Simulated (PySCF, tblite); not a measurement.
# C₆H₁₀O₂Se: geometry, infrared bands and NMR shifts

Aim: predict the infrared bands and NMR shifts of C₆H₁₀O₂Se (`O=CC[C@@H]1CCOC[Se]1`).

Programs: tblite 0.8.0 and PySCF 2.14.0, with density-fitted response routines of our own. Each step states its level of theory. These are calculated values for one molecule in the gas phase, unless marked as measured. Atoms count from 0, in the outputs and in this text.

**1. The starting structure**

19 atoms, charge 0, multiplicity 1; geometry from: force field or distance geometry start.

Bonds of the start (Å): O0–C1 1.23, C1–C2 1.49, C2–C3 1.55, C3–C4 1.53, C4–C5 1.54, C5–O6 1.42, O6–C7 1.42, C7–Se8 1.95, Se8–C3 1.94, C1–H9 1.08, C2–H10 1.11, C2–H11 1.11, C3–H12 1.13, C4–H13 1.12, C4–H14 1.10, C5–H15 1.10, C5–H16 1.12, C7–H17 1.10, C7–H18 1.12.

**2. Relaxing the molecule with GFN2-xTB**

What the job is given:

```
{"job": {"kind": "relax", "xc": "GFN2-xTB", "basis": "xTB"}, "charge": 0, "multiplicity": 1}
O      2.861800     0.239700     1.979900
C      2.866600     0.218600     0.750600
C      1.882300    -0.615200     0.006200
C      0.438600    -0.085200     0.190000
C     -0.571900    -1.041500    -0.456100
C     -2.018700    -0.581700    -0.221300
O     -2.291000     0.641200    -0.883100
C     -1.653600     1.715900    -0.210300
Se     0.262300     1.695500    -0.568900
H      3.620600     0.779400     0.227100
H      1.945300    -1.664700     0.354900
H      2.128600    -0.597600    -1.076300
H      0.213300    -0.036000     1.298000
H     -0.377600    -1.096100    -1.560900
H     -0.454800    -2.052500    -0.038300
H     -2.695000    -1.353000    -0.624700
H     -2.237500    -0.526500     0.875000
H     -2.069500     2.654800    -0.617800
H     -1.859400     1.714200     0.887000
```

The run is started by

```sh
$ OMP_NUM_THREADS=1 python probes_run.py task.json out
```

One launch serves the whole session: the jobs run in the order shown.

What it wrote:

```text
step      E/eV     max force
  0    -794.99833    3.151
  1    -795.10481    3.599
  2    -795.19438    0.462
  3    -795.21122    0.329
  4    -795.22502    0.201
  5    -795.23121    0.214
  6    -795.23647    0.132
  7    -795.23848    0.093
  8    -795.23998    0.086
  9    -795.24113    0.087
 10    -795.24204    0.059
 11    -795.24256    0.052
 12    -795.24294    0.045
 13    -795.24333    0.054
 14    -795.24374    0.049
 15    -795.24408    0.043
 16    -795.24434    0.041
 17    -795.24458    0.049
 18    -795.24486    0.041
 19    -795.24513    0.034
 20    -795.24533    0.034
 21    -795.24548    0.033
 22    -795.24564    0.031
 23    -795.24581    0.036
 24    -795.24597    0.029
 25    -795.24611    0.034
 26    -795.24625    0.037
 27    -795.24642    0.032
 28    -795.24661    0.034
 29    -795.24683    0.034
 30    -795.24707    0.039
 31    -795.24731    0.036
 32    -795.24756    0.039
 33    -795.24780    0.037
 34    -795.24809    0.041
 35    -795.24841    0.041
 36    -795.24871    0.035
 37    -795.24892    0.032
 38    -795.24908    0.027
 39    -795.24926    0.035
 40    -795.24950    0.037
 41    -795.24978    0.041
 42    -795.25007    0.061
 43    -795.25038    0.065
 44    -795.25078    0.055
 45    -795.25133    0.067
 46    -795.25209    0.070
 47    -795.25319    0.104
 48    -795.25462    0.142
 49    -795.25416    0.234
 50    -795.25774    0.181
 51    -795.25940    0.104
 52    -795.26160    0.180
 53    -795.26399    0.265
 54    -795.26573    0.161
 55    -795.26756    0.424
 56    -795.27079    0.141
 57    -795.27267    0.101
 58    -795.27484    0.355
 59    -795.27706    0.101
 60    -795.27870    0.099
 61    -795.28179    0.247
 62    -795.28327    0.100
 63    -795.28601    0.122
 64    -795.28909    0.075
 65    -795.28997    0.130
 66    -795.29151    0.075
 67    -795.29194    0.398
 68    -795.29301    0.139
 69    -795.29381    0.057
 70    -795.29514    0.073
 71    -795.29604    0.138
 72    -795.29692    0.123
 73    -795.29817    0.082
 74    -795.29921    0.077
 75    -795.30026    0.088
 76    -795.30146    0.098
 77    -795.30139    0.444
 78    -795.30340    0.139
 79    -795.30431    0.070
 80    -795.30544    0.128
 81    -795.30606    0.153
 82    -795.30687    0.117
 83    -795.30771    0.104
 84    -795.30849    0.069
 85    -795.30865    0.217
 86    -795.30949    0.051
 87    -795.30994    0.079
 88    -795.31071    0.049
 89    -795.31091    0.038
 90    -795.31117    0.035
 91    -795.31132    0.030
 92    -795.31144    0.024
 93    -795.31154    0.031
 94    -795.31161    0.026
 95    -795.31166    0.019
 96    -795.31170    0.015
 97    -795.31176    0.016
 98    -795.31180    0.015
 99    -795.31183    0.014
100    -795.31186    0.015
101    -795.31189    0.022
102    -795.31193    0.026
103    -795.31198    0.025
104    -795.31202    0.020
105    -795.31206    0.016
106    -795.31211    0.016
107    -795.31216    0.015
108    -795.31221    0.020
109    -795.31227    0.020
110    -795.31235    0.021
111    -795.31244    0.020
112    -795.31252    0.023
113    -795.31258    0.022
114    -795.31263    0.020
115    -795.31267    0.018
116    -795.31271    0.016
117    -795.31274    0.013
118    -795.31276    0.011
119    -795.31278    0.010
```

Hardware: 1 thread of Arm Neoverse V2, shared host.

The steps of the relaxation: (not every step is listed)

| step | energy from step 0 (eV) | largest force (eV/Å) |
| --- | --- | --- |
| 0 | 0.0000 | 3.1514 |
| 1 | -0.1065 | 3.5994 |
| 2 | -0.1961 | 0.4619 |
| 3 | -0.2129 | 0.3292 |
| 4 | -0.2267 | 0.2008 |
| 5 | -0.2329 | 0.2137 |
| 6 | -0.2381 | 0.1322 |
| 7 | -0.2401 | 0.0928 |
| 8 | -0.2416 | 0.0861 |
| 18 | -0.2465 | 0.0415 |
| 28 | -0.2483 | 0.0341 |
| 38 | -0.2508 | 0.0266 |
| 48 | -0.2563 | 0.1415 |
| 58 | -0.2765 | 0.3551 |
| 68 | -0.2947 | 0.1388 |
| 78 | -0.3051 | 0.1387 |
| 88 | -0.3124 | 0.0489 |
| 98 | -0.3135 | 0.0149 |
| 108 | -0.3139 | 0.0200 |
| 114 | -0.3143 | 0.0202 |
| 115 | -0.3143 | 0.0179 |
| 116 | -0.3144 | 0.0157 |
| 117 | -0.3144 | 0.0132 |
| 118 | -0.3144 | 0.0110 |
| 119 | -0.3144 | 0.0097 |

Close pairs (by a distance rule), those that changed most:

| bond | before (Å) | after (Å) | change (Å) |
| --- | --- | --- | --- |
| C3–Se8 | 1.944 | 2.003 | +0.060 |
| O6–C7 | 1.419 | 1.372 | -0.047 |
| C7–Se8 | 1.949 | 1.992 | +0.043 |
| C1–H9 | 1.076 | 1.112 | +0.036 |
| C3–H12 | 1.132 | 1.097 | -0.035 |
| O0–C1 | 1.229 | 1.196 | -0.034 |
| C4–H13 | 1.123 | 1.093 | -0.030 |
| C2–C3 | 1.549 | 1.527 | -0.022 |

The next job starts from the end point, and lists it.

**3. Vibrational analysis with GFN2-xTB**

What the job is given:

```
{"job": {"kind": "ir", "xc": "GFN2-xTB", "basis": "xTB"}, "charge": 0, "multiplicity": 1}
O      3.736797    -0.177530     1.538757
C      2.881535     0.195505     0.791339
C      1.856658    -0.679214     0.128019
C      0.437658    -0.133334     0.266005
C     -0.566587    -1.033123    -0.445762
C     -2.014906    -0.579131    -0.251093
O     -2.289767     0.650638    -0.884727
C     -1.677784     1.728731    -0.295778
Se     0.302225     1.706475    -0.514895
H      2.777516     1.266418     0.511087
H      1.910461    -1.687710     0.545824
H      2.117005    -0.727492    -0.935050
H      0.175186    -0.034959     1.326553
H     -0.346376    -1.046490    -1.516300
H     -0.472991    -2.052062    -0.062274
H     -2.696861    -1.298437    -0.709925
H     -2.242105    -0.503624     0.823694
H     -2.029552     2.634072    -0.791068
H     -1.867916     1.780520     0.786575
```

What it wrote:

```text
mode    cm-1     km/mol
  1      49.4      4.29
  2      65.1      6.53
  3      99.5      3.21
  4     162.8      0.55
  5     201.6      2.02
  6     228.6      0.73
  7     296.2      6.16
  8     347.9      5.75
  9     385.8      1.89
 10     401.2      4.29
 11     479.3      9.74
 12     533.8      1.44
 13     543.5     13.20
 14     572.7     15.61
 15     803.0      2.98
 16     845.6      4.32
 17     887.0     14.03
 18     916.2     12.04
 19     952.4      6.20
 20     988.2     62.64
 21    1028.4     23.70
 22    1051.3     19.81
 23    1085.0      9.62
 24    1095.4      5.29
 25    1111.3     94.28
 26    1133.7    122.10
 27    1144.5      4.23
 28    1197.1     28.98
 29    1225.8     78.66
 30    1238.5     11.08
 31    1239.6     13.42
 32    1275.5     14.88
 33    1294.5      9.26
 34    1333.7      0.70
 35    1341.3     15.80
 36    1369.4     14.96
 37    1408.9      0.73
 38    1427.0      9.13
 39    1456.1      6.38
 40    1461.2      1.12
 41    1803.9    383.11
 42    2719.2    134.45
 43    2841.4     36.29
 44    2865.7     46.25
 45    2894.2     28.53
 46    2939.2      7.83
 47    2965.1     27.86
 48    2974.9     35.46
 49    2978.3     16.87
 50    2983.8     23.33
 51    2987.0     19.00
```

Hardware: 1 thread of Arm Neoverse V2, shared host.

The strongest bands and the atoms that carry them (share of the mass-weighted mode):

| cm⁻¹ | km/mol | atoms |
| --- | --- | --- |
| 988 | 62.6 | C5 15 %, C7 14 %, C4 11 % |
| 1111 | 94.3 | O6 33 %, C7 20 %, C5 18 % |
| 1134 | 122.1 | H10 20 %, H12 18 %, C1 14 %, H11 14 % |
| 1226 | 78.7 | H17 30 %, H18 25 % |
| 1804 | 383.1 | C1 59 %, O0 39 % |
| 2719 | 134.4 | H9 94 % |
| 2841 | 36.3 | H18 93 % |
| 2866 | 46.2 | H16 93 % |

**4. Shielding tensors: PBE0/pcSseg-1**

The job, as its differences from that of step 3:

```diff
@@ -1,2 +1,2 @@
-{"job": {"kind": "ir", "xc": "GFN2-xTB", "basis": "xTB"}, "charge": 0, "multiplicity": 1}
+{"job": {"kind": "nmr", "xc": "PBE0", "basis": "pcSseg-1"}, "charge": 0, "multiplicity": 1}
 O      3.736797    -0.177530     1.538757
```

Level: GIAO PBE0/pcSseg-1 NMR shielding, non-relativistic, gas phase.

What it wrote:

```text
coarse grid: 73496 points
cycle   1  E = -2785.4453789821  dE =  3.240e-01  |g| = 1.096e+00  |ddm| = 4.053e+00
cycle   2  E = -2785.0242167099  dE =  4.212e-01  |g| = 1.768e+00  |ddm| = 2.231e+00
cycle   3  E = -2785.5869667276  dE = -5.628e-01  |g| = 3.371e-01  |ddm| = 1.837e+00
cycle   4  E = -2785.6062981402  dE = -1.933e-02  |g| = 1.147e-01  |ddm| = 2.974e-01
cycle   5  E = -2785.6085183561  dE = -2.220e-03  |g| = 3.690e-02  |ddm| = 1.060e-01
cycle   6  E = -2785.6087687534  dE = -2.504e-04  |g| = 8.050e-03  |ddm| = 3.344e-02
cycle   7  E = -2785.6087811558  dE = -1.240e-05  |g| = 2.660e-03  |ddm| = 8.266e-03
cycle   8  E = -2785.6087825914  dE = -1.436e-06  |g| = 7.463e-04  |ddm| = 2.860e-03
final grid: 156464 points
cycle   9  E = -2785.6088123258  dE =  1.400e-07  |g| = 1.293e-03  |ddm| = 2.738e-03
cycle  10  E = -2785.6088115510  dE =  7.748e-07  |g| = 2.396e-03  |ddm| = 2.714e-03
cycle  11  E = -2785.6088126623  dE = -1.111e-06  |g| = 2.169e-04  |ddm| = 1.750e-03
cycle  12  E = -2785.6088126729  dE = -1.058e-08  |g| = 2.212e-05  |ddm| = 1.960e-04
cycle  13  E = -2785.6088126730  dE = -9.686e-11  |g| = 7.170e-06  |ddm| = 2.518e-05
converged SCF energy = -2785.6088126730

GIAO shielding tensors (ppm)
atom      isotropic    diamagn.    paramagn.     s11        s22        s33       span
  0 O     -367.287     392.526    -759.813  -1013.094   -450.609    361.844   1374.938
  1 C      -16.792     248.731    -265.522   -111.137    -38.245     99.007    210.144
  2 C      132.201     248.296    -116.095    112.912    127.608    156.082     43.169
  3 C      142.425     249.401    -106.976    130.125    144.385    152.766     22.641
  4 C      147.621     248.652    -101.030    131.720    151.776    159.369     27.649
  5 C      112.049     245.192    -133.143     87.118     97.648    151.381     64.263
  6 O      267.057     393.655    -126.598    181.844    285.680    333.647    151.803
  7 C      108.802     245.535    -136.733     71.568    101.148    153.691     82.122
  8 Se    1448.107    2999.801   -1551.694    951.994   1567.208   1825.117    873.123
  9 H       21.428      28.402      -6.974     16.927     19.820     27.538     10.611
 10 H       29.399      30.534      -1.136     25.907     27.763     34.526      8.619
 11 H       29.290      29.988      -0.698     25.823     27.852     34.194      8.371
 12 H       28.438      33.339      -4.901     24.990     26.530     33.794      8.804
 13 H       29.679      31.225      -1.546     27.254     27.814     33.971      6.718
 14 H       30.211      31.744      -1.534     25.517     28.463     36.652     11.136
 15 H       27.342      28.134      -0.792     22.269     26.586     33.170     10.902
 16 H       28.132      30.096      -1.964     23.292     27.739     33.367     10.075
 17 H       26.448      28.268      -1.820     20.800     25.721     32.822     12.022
 18 H       26.256      29.379      -3.123     18.857     26.929     32.981     14.124
```

It took 55 s on 1 thread of Arm Neoverse V2, shared host; peak memory 1.1 GiB.

The references, computed at this level on geometries of the same kind, shield at (ppm): 1H TMS 31.72, 13C TMS 186.9, 17O H2O 336.1, 77Se Me2Se 1758. Their shielding less the atom's gives the shift. The references are single molecules in the gas phase, so shifts against H2O, NH3, PH3, H3PO4 or CFCl3 are not on the usual liquid scales and can be off by tens of ppm.

| atoms | environment | σ (ppm) | δ (ppm) |
| --- | --- | --- | --- |
| C1 | aldehyde carbonyl carbon | -16.8 | 203.7 |
| C7 | sp3 CH2 bonded to O and Se | 108.8 | 78.1 |
| C5 | sp3 CH2 bonded to O | 112.0 | 74.9 |
| C2 | sp3 CH2 α to a carbonyl | 132.2 | 54.7 |
| C3 | sp3 CH bonded to Se | 142.4 | 44.5 |
| C4 | sp3 CH2 in a ring | 147.6 | 39.3 |
| H9 | hydrogen on an aldehyde carbonyl carbon | 21.43 | 10.29 |
| H18 | hydrogen on an sp3 CH2 bonded to O and Se | 26.26 | 5.46 |
| H17 | hydrogen on an sp3 CH2 bonded to O and Se | 26.45 | 5.27 |
| H15 | hydrogen on an sp3 CH2 bonded to O | 27.34 | 4.38 |
| H16 | hydrogen on an sp3 CH2 bonded to O | 28.13 | 3.58 |
| H12 | hydrogen on an sp3 CH bonded to Se | 28.44 | 3.28 |
| H11 | hydrogen on an sp3 CH2 α to a carbonyl | 29.29 | 2.43 |
| H10 | hydrogen on an sp3 CH2 α to a carbonyl | 29.40 | 2.32 |
| H13 | hydrogen on an sp3 CH2 in a ring | 29.68 | 2.04 |
| H14 | hydrogen on an sp3 CH2 in a ring | 30.21 | 1.51 |
| O0 | aldehyde oxygen | -367.3 | 703.4 |
| O6 | ether oxygen | 267.1 | 69.0 |
| Se8 | selenium bonded to 2 C, in a 6-membered ring | 1448 | 310 |

Charges from the same density, by scheme (e):

| atoms | Mulliken | IAO | Hirshfeld | ESP fit |
| --- | --- | --- | --- | --- |
| O0 | -0.34 | -0.38 | -0.23 | -0.48 |
| C1 | 0.25 | 0.27 | 0.13 | 0.54 |
| C2 | -0.17 | -0.32 | -0.08 | -0.21 |
| C3 | -0.43 | -0.20 | -0.03 | -0.25 |
| C4 | -0.15 | -0.28 | -0.08 | -0.03 |
| C5 | 0.09 | -0.05 | 0.01 | 0.03 |
| O6 | -0.47 | -0.36 | -0.13 | -0.27 |
| C7 | 0.02 | -0.15 | -0.01 | -0.22 |
| Se8 | -0.12 | 0.04 | 0.01 | -0.14 |

Mayer bond orders: O0–C1 2.04, C1–C2 0.98, C2–C3 0.98, C3–C4 0.96, C4–C5 1.04, C5–O6 0.92, O6–C7 0.97, C7–Se8 0.98, Se8–C3 1.00.

Ring of atoms C3, C4, C5, O6, C7, Se8: NICS(0) -2.4, NICS(1) -1.5, NICS(1)zz 4.9 ppm (means of both faces).

**5. Summary of results**

| quantity | value |
| --- | --- |
| strongest single infrared mode (GFN2-xTB) | 1804 cm⁻¹, 383 km/mol |
| zero-point energy (GFN2-xTB) | 93.8 kcal/mol |
| 13C shifts against TMS (PBE0/pcSseg-1) | 203.7, 78.1, 74.9, 54.7, 44.5, 39.3 ppm |
| 1H shifts against TMS (PBE0/pcSseg-1) | 10.29, 5.46, 5.27, 4.38, 3.58, 3.28, 2.43, 2.32, 2.04, 1.51 ppm |
| 17O shifts against H2O (PBE0/pcSseg-1) | 703.4, 69.0 ppm |
| 77Se shifts against Me2Se (PBE0/pcSseg-1) | 310 ppm |

Relaxing lowered the energy by 0.314 eV in 119 steps; the close pair that moved most is C3–Se8, from 1.944 to 2.003 Å. No mode is imaginary among the 51: a minimum at this level. The strongest single mode, at 1804 cm⁻¹, moves mainly C1 and O0. GFN2-xTB is a fitted tight-binding method: band positions and strengths are rough. Its intensities can rank the bands wrongly. The most deshielded carbon is C1 (aldehyde carbonyl carbon), at 203.7 ppm: the double bond to the heteroatom, with no lone-pair donor beside it, deshields it most. H9 (hydrogen on an aldehyde carbonyl carbon) lies farthest downfield among hydrogen, at 10.29 ppm; deshielded by the polar, anisotropic C=O bond. At PBE0/pcSseg-1: Shielding is most anisotropic at O0 (span 1375 ppm, paramagnetic term -760 ppm). Spin-orbit coupling is left out, which matters for shieldings and couplings at and beside the heavy atoms.
